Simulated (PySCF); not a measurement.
# C₃H₅BF₂: NMR shifts at several levels of theory

Aim: compute the NMR shifts of C₃H₅BF₂ (`FB(F)C1CC1`) at several levels, and see how far they spread and what each costs.

Computed with PySCF 2.14.0, with density-fitted response routines of our own, on a single molecule in the gas phase. Atoms are numbered from 0 throughout.

## (1) Starting geometry

11 atoms, charge 0, multiplicity 1; geometry from: GFN2-xTB. The atoms were then displaced at random by about 0.01 Å, so the start is not that level's minimum.

Bonds of the start (Å): F0–B1 1.35, B1–F2 1.32, B1–C3 1.51, C3–C4 1.53, C4–C5 1.47, C5–C3 1.55, C3–H6 1.09, C4–H7 1.09, C4–H8 1.11, C5–H9 1.08, C5–H10 1.07.

## (2) Geometry optimisation at PBE0-D3(BJ)/def2-SVP

Job settings and geometry (Å):

```
{"job": {"xc": "PBE0", "basis": "def2-SVP", "d3": "d3bj", "grid": 1, "shake": 0.01, "kind": "geom"}, "charge": 0, "multiplicity": 1}
F      2.323820    -1.421850     0.770930
B      1.460620    -0.688830     0.030950
F      1.917270    -0.373580    -1.170090
C      0.096800    -0.256180     0.520830
C     -0.525180     1.068850     0.078020
C     -1.095090    -0.170870    -0.464070
H     -0.199150    -0.575830     1.524780
H      0.095110     1.698010    -0.565260
H     -1.086970     1.632760     0.844770
H     -2.059270    -0.512100    -0.104790
H     -0.889850    -0.426220    -1.481730
```

On the command line:

```
> OMP_NUM_THREADS=1 python probes_run.py task.json out
```

The driver reads the jobs from task.json and runs them one after another.

The log of the run:

```text
step   0  E = -341.35391848  max force = 0.028864
step   1  E = -341.35544511  max force = 0.011957
step   2  E = -341.35614416  max force = 0.005207
step   3  E = -341.35632341  max force = 0.001418
step   4  E = -341.35635540  max force = 0.001323
step   5  E = -341.35639724  max force = 0.000818
step   6  E = -341.35641940  max force = 0.000795
step   7  E = -341.35643231  max force = 0.001178
step   8  E = -341.35638777  max force = 0.001855
step   9  E = -341.35646540  max force = 0.001273
step  10  E = -341.35649862  max force = 0.000618
step  11  E = -341.35646748  max force = 0.003166
step  12  E = -341.35655988  max force = 0.001887
step  13  E = -341.35659400  max force = 0.000727
step  14  E = -341.35661016  max force = 0.000538
step  15  E = -341.35661367  max force = 0.000589
step  16  E = -341.35662108  max force = 0.000261
optimisation converged
```

Run time: 73 s. Hardware: 1 thread of Arm Neoverse V1, shared host; peak memory 0.46 GiB.

The steps of the relaxation: (the energy doesn't fall at every step)

```
step  energy from step 0 (eV)  largest force component (eV/Å)
   0                   0.0000                          1.4842
   1                  -0.0415                          0.6149
   2                  -0.0606                          0.2678
   3                  -0.0654                          0.0729
   4                  -0.0663                          0.0680
   5                  -0.0675                          0.0421
   6                  -0.0681                          0.0409
   7                  -0.0684                          0.0606
   8                  -0.0672                          0.0954
   9                  -0.0693                          0.0655
  10                  -0.0702                          0.0318
  11                  -0.0694                          0.1628
  12                  -0.0719                          0.0970
  13                  -0.0728                          0.0374
  14                  -0.0732                          0.0277
  15                  -0.0733                          0.0303
  16                  -0.0735                          0.0134
```

Close pairs (by a distance rule), those that changed most:

```
  bond  before (Å)  after (Å)  change (Å)
 F0–B1       1.353      1.321      -0.031
 C3–C5       1.549      1.519      -0.029
 B1–C3       1.512      1.537      +0.025
C5–H10       1.069      1.093      +0.024
 C4–H8       1.105      1.093      -0.013
 C4–C5       1.468      1.480      +0.012
 C5–H9       1.084      1.093      +0.009
 C3–C4       1.529      1.521      -0.008
```

The final coordinates are the input of the step that follows.

```
                         at the end point                value
  point group (found at 0.08 Å tolerance)                   Cs
rotational constants (GHz, main isotopes)  6.955, 2.481, 2.130
                        dipole moment (D)                 1.96
```

## (3) NMR shieldings: PBE0/pcSseg-2

Job settings and geometry (Å):

```
{"job": {"kind": "nmr", "xc": "PBE0", "basis": "pcSseg-2", "pop": false}, "charge": 0, "multiplicity": 1}
F      1.727290    -2.156049     0.411206
B      1.127856    -1.128069    -0.163475
F      1.565440    -0.789858    -1.368697
C     -0.013078    -0.346563     0.508348
C     -0.094675     1.149473     0.245330
C     -1.088268     0.250571    -0.383527
H     -0.333992    -0.681271     1.498723
H      0.677911     1.592296    -0.389033
H     -0.410159     1.778591     1.081122
H     -2.109178     0.242235     0.006001
H     -1.011827     0.065101    -1.458276
```

With the program's defaults for keys left out, this is: GIAO PBE0/pcSseg-2 NMR shielding, non-relativistic, gas phase.

The log of the run:

```text
coarse grid: 9616 points
cycle   1  E = -341.6717051700  dE =  7.482e-01  |g| = 6.582e-01  |ddm| = 2.192e+00
cycle   2  E = -341.6202252154  dE =  5.148e-02  |g| = 9.115e-01  |ddm| = 7.051e-01
cycle   3  E = -341.7441825436  dE = -1.240e-01  |g| = 4.902e-02  |ddm| = 3.867e-01
cycle   4  E = -341.7445193414  dE = -3.368e-04  |g| = 3.019e-02  |ddm| = 4.892e-02
cycle   5  E = -341.7447247812  dE = -2.054e-04  |g| = 3.928e-03  |ddm| = 2.015e-02
cycle   6  E = -341.7447278035  dE = -3.022e-06  |g| = 5.688e-04  |ddm| = 2.883e-03
final grid: 94904 points
cycle   7  E = -341.7432819840  dE = -1.361e-04  |g| = 7.415e-03  |ddm| = 4.664e-02
cycle   8  E = -341.7432762478  dE =  5.736e-06  |g| = 8.845e-03  |ddm| = 9.424e-03
cycle   9  E = -341.7432942870  dE = -1.804e-05  |g| = 3.872e-04  |ddm| = 5.259e-03
cycle  10  E = -341.7432943112  dE = -2.428e-08  |g| = 2.085e-04  |ddm| = 4.765e-04
cycle  11  E = -341.7432943204  dE = -9.153e-09  |g| = 5.934e-05  |ddm| = 1.932e-04
cycle  12  E = -341.7432943212  dE = -7.656e-10  |g| = 8.167e-06  |ddm| = 3.758e-05
converged SCF energy = -341.7432943212

GIAO shielding tensors (ppm)
atom      isotropic    diamagn.    paramagn.     s11        s22        s33       span
  0 F      252.309     466.650    -214.341     74.152    308.330    374.446    300.294
  1 B       70.133     193.423    -123.290     35.500     78.309     96.592     61.092
  2 F      275.300     469.340    -194.040    114.224    316.315    395.360    281.136
  3 C      190.366     250.778     -60.412    151.542    180.648    238.908     87.366
  4 C      176.868     248.732     -71.864    150.362    172.846    207.397     57.035
  5 C      176.931     248.738     -71.807    150.696    172.852    207.246     56.550
  6 H       31.303      30.965       0.338     24.392     27.819     41.698     17.306
  7 H       30.499      30.821      -0.321     24.539     27.693     39.266     14.727
  8 H       30.441      29.619       0.823     24.733     25.988     40.603     15.870
  9 H       30.439      29.605       0.834     24.729     25.992     40.595     15.866
 10 H       30.483      30.808      -0.324     24.519     27.672     39.259     14.740
```

Wall time 37 s (1 thread of Arm Neoverse V1, shared host); peak memory 1.1 GiB.

The references, computed at this level on geometries of the same kind, shield at (ppm): ¹H TMS 31.25, ¹³C TMS 184.1, ¹⁹F CFCl3 175.8, ¹¹B BF3·OEt2 99.1. Their shielding less the atom's gives the shift. The references are single molecules in the gas phase, so shifts against H2O, NH3, PH3, H3PO4 or CFCl3 are not on the usual liquid scales and can be off by tens of ppm. Atoms listed in one row are averaged.

```
  atoms                               environment  σ (ppm)  δ (ppm)
 C4, C5                three-membered-ring carbon    176.9      7.2
     C3                three-membered-ring carbon    190.4     -6.2
 H8, H9  hydrogen on a three-membered-ring carbon    30.44     0.80
H7, H10  hydrogen on a three-membered-ring carbon    30.49     0.75
     H6  hydrogen on a three-membered-ring carbon    31.30    -0.06
 F0, F2                      fluorine bonded to B    263.8    -88.0
     B1                    boron bonded to C, 2 F     70.1     28.9
```

Ring of atoms C3, C4, C5: NICS(0) -46.2, NICS(1) -9.1, NICS(1)zz -26.8 ppm (means of both faces). The ring holds saturated atoms, so no π current runs round it: these values come from its σ bonds, any local π bonds and neighbouring rings, and say nothing of aromaticity.

In rings of three or four atoms NICS is ruled by the nearby σ bonds, so it says little on aromaticity.

## (4) Shielding tensors: mPW1PW91/pcSseg-2

The job, as its differences from that of step 3:

```diff
@@ -1,2 +1,2 @@
-{"job": {"kind": "nmr", "xc": "PBE0", "basis": "pcSseg-2", "pop": false}, "charge": 0, "multiplicity": 1}
+{"job": {"kind": "nmr", "xc": "mPW1PW91", "basis": "pcSseg-2", "pop": false}, "charge": 0, "multiplicity": 1}
 F      1.727290    -2.156049     0.411206
```

With the program's defaults for keys left out, this is: GIAO mPW1PW91/pcSseg-2 NMR shielding, non-relativistic, gas phase.

The log of the run:

```text
coarse grid: 9616 points
cycle   1  E = -341.9553553879  dE =  7.493e-01  |g| = 6.810e-01  |ddm| = 2.181e+00
cycle   2  E = -341.9002475044  dE =  5.511e-02  |g| = 9.432e-01  |ddm| = 7.126e-01
cycle   3  E = -342.0318228905  dE = -1.316e-01  |g| = 5.094e-02  |ddm| = 3.955e-01
cycle   4  E = -342.0321969660  dE = -3.741e-04  |g| = 3.062e-02  |ddm| = 5.050e-02
cycle   5  E = -342.0324090243  dE = -2.121e-04  |g| = 3.918e-03  |ddm| = 2.044e-02
cycle   6  E = -342.0324120404  dE = -3.016e-06  |g| = 5.692e-04  |ddm| = 2.962e-03
final grid: 94904 points
cycle   7  E = -342.0298621007  dE = -1.342e-04  |g| = 6.116e-03  |ddm| = 4.659e-02
cycle   8  E = -342.0298586821  dE =  3.419e-06  |g| = 7.177e-03  |ddm| = 7.576e-03
cycle   9  E = -342.0298700784  dE = -1.140e-05  |g| = 3.427e-04  |ddm| = 4.121e-03
cycle  10  E = -342.0298700966  dE = -1.820e-08  |g| = 1.910e-04  |ddm| = 4.235e-04
cycle  11  E = -342.0298701046  dE = -7.997e-09  |g| = 5.421e-05  |ddm| = 1.803e-04
cycle  12  E = -342.0298701052  dE = -6.493e-10  |g| = 7.750e-06  |ddm| = 3.351e-05
converged SCF energy = -342.0298701052

GIAO shielding tensors (ppm)
atom      isotropic    diamagn.    paramagn.     s11        s22        s33       span
  0 F      253.481     466.641    -213.160     75.899    309.303    375.242    299.343
  1 B       70.186     193.586    -123.400     35.627     78.177     96.755     61.128
  2 F      276.089     469.230    -193.141    115.482    317.110    395.674    280.192
  3 C      189.633     250.609     -60.976    150.730    179.904    238.265     87.536
  4 C      176.078     249.005     -72.927    149.542    172.121    206.570     57.029
  5 C      176.138     249.011     -72.874    149.871    172.127    206.415     56.544
  6 H       31.357      30.959       0.398     24.468     27.905     41.698     17.230
  7 H       30.542      30.850      -0.309     24.602     27.768     39.256     14.655
  8 H       30.491      29.633       0.858     24.810     26.074     40.590     15.780
  9 H       30.489      29.619       0.869     24.807     26.077     40.583     15.776
 10 H       30.526      30.837      -0.311     24.582     27.747     39.249     14.667
```

Run time: 36 s. Hardware: 1 thread of Arm Neoverse V1, shared host; peak memory 1.1 GiB.

In short: δ C4 7.4, C3 -6.1, F0 -87.6, B1 28.9, H8 0.80, H7 0.76 ppm (means over like atoms).

## (5) Shielding tensors: WP04/pcSseg-2

The job, as its differences from that of step 4:

```diff
@@ -1,2 +1,2 @@
-{"job": {"kind": "nmr", "xc": "mPW1PW91", "basis": "pcSseg-2", "pop": false}, "charge": 0, "multiplicity": 1}
+{"job": {"kind": "nmr", "xc": "WP04", "basis": "pcSseg-2", "pop": false}, "charge": 0, "multiplicity": 1}
 F      1.727290    -2.156049     0.411206
```

Method: GIAO WP04/pcSseg-2 NMR shielding, non-relativistic, gas phase.

The log of the run:

```text
coarse grid: 9616 points
cycle   1  E = -348.9838589023  dE =  7.000e-01  |g| = 1.154e+00  |ddm| = 2.112e+00
cycle   2  E = -348.7137571593  dE =  2.701e-01  |g| = 1.761e+00  |ddm| = 1.261e+00
cycle   3  E = -349.1870314565  dE = -4.733e-01  |g| = 1.237e-01  |ddm| = 7.970e-01
cycle   4  E = -349.1894268784  dE = -2.395e-03  |g| = 6.006e-02  |ddm| = 1.125e-01
cycle   5  E = -349.1902634602  dE = -8.366e-04  |g| = 8.865e-03  |ddm| = 4.053e-02
cycle   6  E = -349.1902797668  dE = -1.631e-05  |g| = 2.085e-03  |ddm| = 8.182e-03
cycle   7  E = -349.1902805687  dE = -8.019e-07  |g| = 5.409e-04  |ddm| = 1.893e-03
final grid: 94904 points
cycle   8  E = -349.1898592882  dE = -2.499e-04  |g| = 8.407e-03  |ddm| = 6.746e-02
cycle   9  E = -349.1898475069  dE =  1.178e-05  |g| = 1.075e-02  |ddm| = 1.183e-02
cycle  10  E = -349.1898747694  dE = -2.726e-05  |g| = 6.809e-04  |ddm| = 6.991e-03
cycle  11  E = -349.1898748392  dE = -6.983e-08  |g| = 4.116e-04  |ddm| = 7.631e-04
cycle  12  E = -349.1898748740  dE = -3.475e-08  |g| = 1.189e-04  |ddm| = 3.413e-04
cycle  13  E = -349.1898748767  dE = -2.787e-09  |g| = 2.213e-05  |ddm| = 7.242e-05
cycle  14  E = -349.1898748768  dE = -7.572e-11  |g| = 7.312e-06  |ddm| = 1.578e-05
converged SCF energy = -349.1898748768

GIAO shielding tensors (ppm)
atom      isotropic    diamagn.    paramagn.     s11        s22        s33       span
  0 F      267.606     469.634    -202.028     99.786    322.938    380.092    280.306
  1 B       65.059     194.182    -129.122     29.729     71.864     93.586     63.857
  2 F      286.371     472.275    -185.904    133.948    329.272    395.894    261.946
  3 C      176.783     247.839     -71.056    136.606    166.623    227.122     90.516
  4 C      162.534     247.939     -85.405    134.598    159.018    193.986     59.389
  5 C      162.588     247.934     -85.347    134.925    159.024    193.814     58.889
  6 H       31.622      31.180       0.443     25.099     28.611     41.157     16.058
  7 H       30.760      31.257      -0.496     25.173     28.410     38.698     13.525
  8 H       30.761      29.895       0.865     25.454     26.815     40.012     14.558
  9 H       30.758      29.882       0.875     25.451     26.817     40.005     14.554
 10 H       30.745      31.240      -0.495     25.154     28.390     38.691     13.537
```

Run time: 37 s. Hardware: 1 thread of Arm Neoverse V1, shared host; peak memory 1.1 GiB.

In short: δ C4 9.5, C3 -4.7, F0 -99.6, B1 29.1, H7 0.86, H8 0.85 ppm (means over like atoms).

## (6) Shielding tensors: B97-2/pcSseg-2

The job, as its differences from that of step 5:

```diff
@@ -1,2 +1,2 @@
-{"job": {"kind": "nmr", "xc": "WP04", "basis": "pcSseg-2", "pop": false}, "charge": 0, "multiplicity": 1}
+{"job": {"kind": "nmr", "xc": "B97-2", "basis": "pcSseg-2", "pop": false}, "charge": 0, "multiplicity": 1}
 F      1.727290    -2.156049     0.411206
```

Level: GIAO B97-2/pcSseg-2 NMR shielding, non-relativistic, gas phase.

The log of the run:

```text
coarse grid: 9616 points
cycle   1  E = -341.9235730566  dE =  7.247e-01  |g| = 7.169e-01  |ddm| = 2.192e+00
cycle   2  E = -341.8517913893  dE =  7.178e-02  |g| = 1.021e+00  |ddm| = 7.600e-01
cycle   3  E = -342.0073639802  dE = -1.556e-01  |g| = 5.562e-02  |ddm| = 4.362e-01
cycle   4  E = -342.0078441011  dE = -4.801e-04  |g| = 3.190e-02  |ddm| = 5.503e-02
cycle   5  E = -342.0080762374  dE = -2.321e-04  |g| = 4.065e-03  |ddm| = 2.103e-02
cycle   6  E = -342.0080795102  dE = -3.273e-06  |g| = 6.570e-04  |ddm| = 3.209e-03
final grid: 94904 points
cycle   7  E = -342.0010677034  dE = -1.648e-04  |g| = 1.199e-02  |ddm| = 5.701e-02
cycle   8  E = -342.0010510068  dE =  1.670e-05  |g| = 1.615e-02  |ddm| = 1.015e-02
cycle   9  E = -342.0010863615  dE = -3.535e-05  |g| = 7.672e-04  |ddm| = 5.921e-03
cycle  10  E = -342.0010864436  dE = -8.211e-08  |g| = 4.104e-04  |ddm| = 7.902e-04
cycle  11  E = -342.0010864844  dE = -4.075e-08  |g| = 6.372e-05  |ddm| = 2.990e-04
cycle  12  E = -342.0010864852  dE = -8.166e-10  |g| = 9.157e-06  |ddm| = 4.699e-05
converged SCF energy = -342.0010864852

GIAO shielding tensors (ppm)
atom      isotropic    diamagn.    paramagn.     s11        s22        s33       span
  0 F      259.001     467.010    -208.009     86.386    314.305    376.312    289.926
  1 B       72.282     193.847    -121.565     39.392     78.848     98.607     59.214
  2 F      281.085     469.733    -188.647    125.100    321.759    396.397    271.298
  3 C      189.916     251.090     -61.175    151.881    179.501    238.365     86.484
  4 C      176.044     249.146     -73.101    149.794    171.651    206.689     56.895
  5 C      176.101     249.154     -73.053    150.113    171.657    206.533     56.420
  6 H       31.454      31.112       0.343     24.586     28.019     41.757     17.171
  7 H       30.620      31.004      -0.385     24.702     27.898     39.260     14.558
  8 H       30.562      29.660       0.901     24.909     26.199     40.577     15.668
  9 H       30.559      29.646       0.913     24.906     26.203     40.569     15.664
 10 H       30.604      30.990      -0.386     24.683     27.876     39.253     14.570
```

It took 35 s on 1 thread of Arm Neoverse V1, shared host; peak memory 1.1 GiB.

In short: δ C4 7.4, C3 -6.5, F0 -92.6, B1 27.8, H8 0.80, H7 0.75 ppm (means over like atoms).

## (7) Nuclear shieldings: BHandHLYP/pcSseg-2

The job, as its differences from that of step 6:

```diff
@@ -1,2 +1,2 @@
-{"job": {"kind": "nmr", "xc": "B97-2", "basis": "pcSseg-2", "pop": false}, "charge": 0, "multiplicity": 1}
+{"job": {"kind": "nmr", "xc": "BHandHLYP", "basis": "pcSseg-2", "pop": false}, "charge": 0, "multiplicity": 1}
 F      1.727290    -2.156049     0.411206
```

Level: GIAO BHandHLYP/pcSseg-2 NMR shielding, non-relativistic, gas phase.

The log of the run:

```text
coarse grid: 9616 points
cycle   1  E = -341.8794655923  dE =  8.983e-01  |g| = 6.520e-01  |ddm| = 2.153e+00
cycle   2  E = -341.8853938793  dE = -5.928e-03  |g| = 6.979e-01  |ddm| = 5.776e-01
cycle   3  E = -341.9523005603  dE = -6.691e-02  |g| = 3.789e-02  |ddm| = 2.673e-01
cycle   4  E = -341.9525324901  dE = -2.319e-04  |g| = 2.170e-02  |ddm| = 3.514e-02
cycle   5  E = -341.9526380605  dE = -1.056e-04  |g| = 4.079e-03  |ddm| = 1.684e-02
cycle   6  E = -341.9526417773  dE = -3.717e-06  |g| = 5.272e-04  |ddm| = 2.772e-03
final grid: 94904 points
cycle   7  E = -341.9528717040  dE = -5.968e-05  |g| = 3.510e-03  |ddm| = 3.117e-02
cycle   8  E = -341.9528723484  dE = -6.445e-07  |g| = 2.967e-03  |ddm| = 4.055e-03
cycle   9  E = -341.9528742880  dE = -1.940e-06  |g| = 2.396e-04  |ddm| = 1.894e-03
cycle  10  E = -341.9528743029  dE = -1.485e-08  |g| = 6.975e-05  |ddm| = 2.688e-04
cycle  11  E = -341.9528743038  dE = -9.277e-10  |g| = 2.446e-05  |ddm| = 5.969e-05
converged SCF energy = -341.9528743038

GIAO shielding tensors (ppm)
atom      isotropic    diamagn.    paramagn.     s11        s22        s33       span
  0 F      270.609     467.097    -196.487    101.227    327.783    382.819    281.591
  1 B       73.827     192.238    -118.412     37.954     81.229    102.297     64.342
  2 F      291.722     469.889    -178.167    138.223    334.584    402.359    264.136
  3 C      192.559     248.683     -56.124    153.629    181.072    242.974     89.345
  4 C      178.818     246.079     -67.261    151.951    173.524    210.980     59.029
  5 C      178.845     246.081     -67.236    152.239    173.530    210.767     58.529
  6 H       31.604      31.016       0.589     24.567     28.050     42.195     17.628
  7 H       30.718      30.737      -0.019     24.685     27.830     39.639     14.954
  8 H       30.664      29.722       0.942     24.898     26.111     40.984     16.086
  9 H       30.660      29.709       0.951     24.895     26.112     40.975     16.080
 10 H       30.701      30.724      -0.023     24.666     27.808     39.628     14.963
```

Run time: 35 s. Hardware: 1 thread of Arm Neoverse V1, shared host; peak memory 1.1 GiB.

Key values: δ C4 5.4, C3 -8.3, F0 -79.1, B1 29.7, H8 0.79, H7 0.74 ppm (means over like atoms).

## (8) Shielding tensors: CAM-B3LYP/pcSseg-2

The job, as its differences from that of step 7:

```diff
@@ -1,2 +1,2 @@
-{"job": {"kind": "nmr", "xc": "BHandHLYP", "basis": "pcSseg-2", "pop": false}, "charge": 0, "multiplicity": 1}
+{"job": {"kind": "nmr", "xc": "CAM-B3LYP", "basis": "pcSseg-2", "pop": false}, "charge": 0, "multiplicity": 1}
 F      1.727290    -2.156049     0.411206
```

With the program's defaults for keys left out, this is: GIAO CAM-B3LYP/pcSseg-2 NMR shielding, non-relativistic, gas phase.

The log of the run:

```text
coarse grid: 9616 points
cycle   1  E = -341.9088904139  dE =  8.904e-01  |g| = 6.906e-01  |ddm| = 2.142e+00
cycle   2  E = -341.8893918482  dE =  1.950e-02  |g| = 8.583e-01  |ddm| = 6.500e-01
cycle   3  E = -341.9883992638  dE = -9.901e-02  |g| = 4.284e-02  |ddm| = 3.188e-01
cycle   4  E = -341.9886812476  dE = -2.820e-04  |g| = 2.635e-02  |ddm| = 3.897e-02
cycle   5  E = -341.9888364529  dE = -1.552e-04  |g| = 4.687e-03  |ddm| = 2.054e-02
cycle   6  E = -341.9888413061  dE = -4.853e-06  |g| = 5.174e-04  |ddm| = 3.085e-03
final grid: 94904 points
cycle   7  E = -341.9881102155  dE = -1.082e-04  |g| = 4.785e-03  |ddm| = 3.546e-02
cycle   8  E = -341.9881107775  dE = -5.619e-07  |g| = 4.443e-03  |ddm| = 5.283e-03
cycle   9  E = -341.9881146406  dE = -3.863e-06  |g| = 3.759e-04  |ddm| = 2.542e-03
cycle  10  E = -341.9881146568  dE = -1.627e-08  |g| = 2.327e-04  |ddm| = 3.634e-04
cycle  11  E = -341.9881146658  dE = -8.986e-09  |g| = 3.480e-05  |ddm| = 1.208e-04
cycle  12  E = -341.9881146661  dE = -2.675e-10  |g| = 7.220e-06  |ddm| = 3.907e-05
converged SCF energy = -341.9881146661

GIAO shielding tensors (ppm)
atom      isotropic    diamagn.    paramagn.     s11        s22        s33       span
  0 F      254.534     467.056    -212.522     78.104    310.441    375.058    296.954
  1 B       67.836     192.358    -124.522     31.576     76.934     94.998     63.423
  2 F      276.719     469.765    -193.046    116.461    317.965    395.731    279.270
  3 C      189.204     247.122     -57.918    149.989    178.611    239.011     89.022
  4 C      176.057     245.166     -69.109    149.023    171.758    207.390     58.367
  5 C      176.098     245.164     -69.066    149.334    171.769    207.191     57.857
  6 H       31.389      31.062       0.327     24.527     27.967     41.674     17.147
  7 H       30.570      30.565       0.006     24.669     27.779     39.264     14.595
  8 H       30.510      29.794       0.716     24.852     26.061     40.618     15.766
  9 H       30.507      29.784       0.723     24.849     26.063     40.609     15.761
 10 H       30.553      30.554      -0.001     24.649     27.757     39.254     14.604
```

It took 49 s on 1 thread of Arm Neoverse V1, shared host; peak memory 1.3 GiB.

In short: δ C4 6.5, C3 -6.7, F0 -79.6, B1 30.0, H8 0.83, H7 0.78 ppm (means over like atoms).

(Part 1 of 2 ends here.)
